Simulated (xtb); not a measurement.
# GFN1-xTB run of C2H6O2Si (Si(OMe)2)

What is the vertical singlet–triplet gap of C2H6O2Si (Si(OMe)2) at GFN1-xTB? 

Program for the calculation: xtb 6.7.1.

15 further runs of the same task are left out: 15 set aside as unsound or not needed.

### 1 The structure to begin with

The species is C2H6O2Si (11 atoms), meant as a singlet with charge 0. SMILES: `CO[Si]OC`. The coordinates come from a GFN2-xTB relaxation. This is one conformer, not always the lowest.

Bond lengths: Si1–O2 1.634 Å, O2–C3 1.382 Å, Si1–O7 1.634 Å, O7–C8 1.382 Å, C3–H4 1.095 Å, C3–H5 1.091 Å, C3–H6 1.094 Å, C8–H9 1.095 Å, C8–H10 1.091 Å, C8–H11 1.095 Å. Some angles: Si1–O2–C3 128.3°, O2–Si1–O7 94.0°, Si1–O7–C8 128.0°, O2–C3–H4 111.0°, O2–C3–H5 108.4°, O2–C3–H6 111.2°, O7–C8–H9 111.1°, O7–C8–H10 108.4°, O7–C8–H11 111.1°, H4–C3–H5 108.9°.

### 2 Energy and gradient at GFN1-xTB

File in.coord:

```
$coord angs
     0.0018700     0.0349600    -0.8303600  Si
     1.1940500    -0.0407400     0.2840000  O
     2.5592300    -0.0877900     0.0761400  C
     2.8476000    -1.0188100    -0.4222600  H
     3.0564500    -0.0365100     1.0457300  H
     2.8951500     0.7502800    -0.5418500  H
    -1.1949600     0.0413800     0.2828000  O
    -2.5593900     0.0812600     0.0654700  C
    -2.8455500     0.9861900    -0.4798800  H
    -3.0630700     0.0762200     1.0334600  H
    -2.8913600    -0.7864300    -0.5132500  H
$end
```

Launch:

```sh
$ xtb in.coord --grad -c 0 -u 0 --json --gfn1 > run.log 2> xtb.err
```

The log of the run:

```text
* xtb version 6.7.1
[...]
[WARNING] Please study the warnings concerning your input carefully
-1- prog_main_parseArguments: The use of '--gfn1' is discouraged, please use '--gfn 1' next time
########################################################################
[...]
          :  # basis functions                  38          :
[...]
          :  # electrons                        30          :
[...]
          :  Hamiltonian                  GFN1-xTB          :
[...]
          :  net charge                          0          :
          :  unpaired electrons                  0          :
[...]
   *** convergence criteria satisfied after 9 iterations ***
[...]
         ::                     SUMMARY                     ::
         :::::::::::::::::::::::::::::::::::::::::::::::::::::
         :: total energy             -18.791981730771 Eh    ::
         :: gradient norm              0.033242097950 Eh/a0 ::
         :: HOMO-LUMO gap              4.258995989153 eV    ::
         ::.................................................::
         :: SCC energy               -18.938060257235 Eh    ::
         :: -> electrostatic           0.071898828338 Eh    ::
         :: repulsion energy           0.149138777120 Eh    ::
         :: dispersion energy         -0.003060250656 Eh    ::
         :: halogen bond corr.         0.000000000000 Eh    ::
         :: add. restraining           0.000000000000 Eh    ::
         :: total charge               0.000000000000 e     ::
         :::::::::::::::::::::::::::::::::::::::::::::::::::::
[...]
        15        2.0000           -0.3633852              -9.8882 (HOMO)
        16                         -0.2068700              -5.6292 (LUMO)
[...]
     #   Z sym  total        # sym  WBO       # sym  WBO       # sym  WBO
 ---------------------------------------------------------------------------
     1  14 Si   2.712 --     2 O    1.311     7 O    1.310
     2   8 O    2.328 --     1 Si   1.311     3 C    0.951
     3   6 C    3.931 --     6 H    0.986     4 H    0.986     5 H    0.985
                             2 O    0.951
     4   1 H    1.018 --     3 C    0.986
     5   1 H    1.021 --     3 C    0.985
     6   1 H    1.018 --     3 C    0.986
     7   8 O    2.327 --     1 Si   1.310     8 C    0.951
     8   6 C    3.931 --    11 H    0.986     9 H    0.986    10 H    0.985
                             7 O    0.951
     9   1 H    1.018 --     8 C    0.986
    10   1 H    1.022 --     8 C    0.985
    11   1 H    1.018 --     8 C    0.986
[...]
          | TOTAL ENERGY              -18.791981730771 Eh   |
          | GRADIENT NORM               0.033242097950 Eh/α |
          | HOMO-LUMO GAP               4.258995989153 eV   |
           -------------------------------------------------
[...]
```

Standard error:

```text
normal termination of xtb
```

Run time: 0.029 s. Hardware: 1 thread of AMD EPYC 9R45 (Zen 5), shared host.

### 3 The triplet at the same level

File start.xyz:

```xyz
11
Si(OMe)2
Si     0.001870     0.034960    -0.830360
O      1.194050    -0.040740     0.284000
C      2.559230    -0.087790     0.076140
H      2.847600    -1.018810    -0.422260
H      3.056450    -0.036510     1.045730
H      2.895150     0.750280    -0.541850
O     -1.194960     0.041380     0.282800
C     -2.559390     0.081260     0.065470
H     -2.845550     0.986190    -0.479880
H     -3.063070     0.076220     1.033460
H     -2.891360    -0.786430    -0.513250
```

Launch:

```sh
$ xtb --json --grad -c 0 --uhf 2 --gfn 1 --parallel 1 -- start.xyz | tee run.log
```

The log of the run:

```text
* xtb version 6.7.1
[...]
          :  # basis functions                  38          :
[...]
          :  # electrons                        30          :
[...]
          :  Hamiltonian                  GFN1-xTB          :
[...]
          :  net charge                          0          :
          :  unpaired electrons                  2          :
[...]
   *** convergence criteria satisfied after 10 iterations ***
[...]
         ::                     SUMMARY                     ::
         :::::::::::::::::::::::::::::::::::::::::::::::::::::
         :: total energy             -18.628050230318 Eh    ::
         :: gradient norm              0.032485058923 Eh/a0 ::
         :: HOMO-LUMO gap              1.420974926816 eV    ::
         ::.................................................::
         :: SCC energy               -18.774128756783 Eh    ::
         :: -> electrostatic           0.057557737379 Eh    ::
         :: repulsion energy           0.149138777120 Eh    ::
         :: dispersion energy         -0.003060250656 Eh    ::
         :: halogen bond corr.         0.000000000000 Eh    ::
         :: add. restraining           0.000000000000 Eh    ::
         :: total charge               0.000000000000 e     ::
         :::::::::::::::::::::::::::::::::::::::::::::::::::::
[...]
        16        1.0000           -0.2184987              -5.9457 (HOMO)
        17                         -0.1662788              -4.5247 (LUMO)
[...]
     #   Z sym  total        # sym  WBO       # sym  WBO       # sym  WBO
 ---------------------------------------------------------------------------
     1  14 Si   2.837 --     2 O    1.350     7 O    1.349
     2   8 O    2.366 --     1 Si   1.350     3 C    0.943
     3   6 C    3.918 --     4 H    0.984     6 H    0.983     5 H    0.973
                             2 O    0.943
     4   1 H    1.015 --     3 C    0.984
     5   1 H    1.016 --     3 C    0.973
     6   1 H    1.015 --     3 C    0.983
     7   8 O    2.365 --     1 Si   1.349     8 C    0.943
     8   6 C    3.918 --     9 H    0.984    11 H    0.984    10 H    0.973
                             7 O    0.943
     9   1 H    1.015 --     8 C    0.984
    10   1 H    1.016 --     8 C    0.973
    11   1 H    1.016 --     8 C    0.984
[...]
          | TOTAL ENERGY              -18.628050230318 Eh   |
          | GRADIENT NORM               0.032485058923 Eh/α |
          | HOMO-LUMO GAP               1.420974926816 eV   |
           -------------------------------------------------
[...]
```

Standard error:

```text
normal termination of xtb
```

Wall time 0.029 s (1 thread of AMD EPYC 9R45 (Zen 5), shared host).

### 4 Results

Level: GFN1-xTB.

```
                                        quantity         value
                           singlet: total energy  -18.79198 Eh
                          singlet: dipole moment        1.73 D
                            singlet: HOMO energy      -9.89 eV
                            singlet: LUMO energy      -5.63 eV
                          singlet: HOMO–LUMO gap       4.26 eV
                      singlet: dispersion energy  -8.03 kJ/mol
               singlet: largest force on an atom    1.009 eV/Å
                           triplet: total energy  -18.62805 Eh
                          triplet: dipole moment        2.12 D
            triplet: HOMO energy (partly filled)      -5.95 eV
                            triplet: LUMO energy      -4.52 eV
                      triplet: dispersion energy  -8.03 kJ/mol
               triplet: largest force on an atom    1.042 eV/Å
vertical energy of the triplet above the singlet      4.461 eV
```

The method runs without spin polarisation, so open shells lack the exchange term that lowers high spin: such gaps come out too high and can have the wrong sign. The largest force (singlet) is 1.01 eV/Å: the shape isn't a stationary point for this species at this level. At this shape the triplet lies 4.46 eV (103 kcal/mol) above the singlet. Mulliken charges (singlet) run from -0.41 on O7 to +0.41 on Si1. Mulliken charges (triplet) run from -0.38 on O7 to +0.27 on Si1.
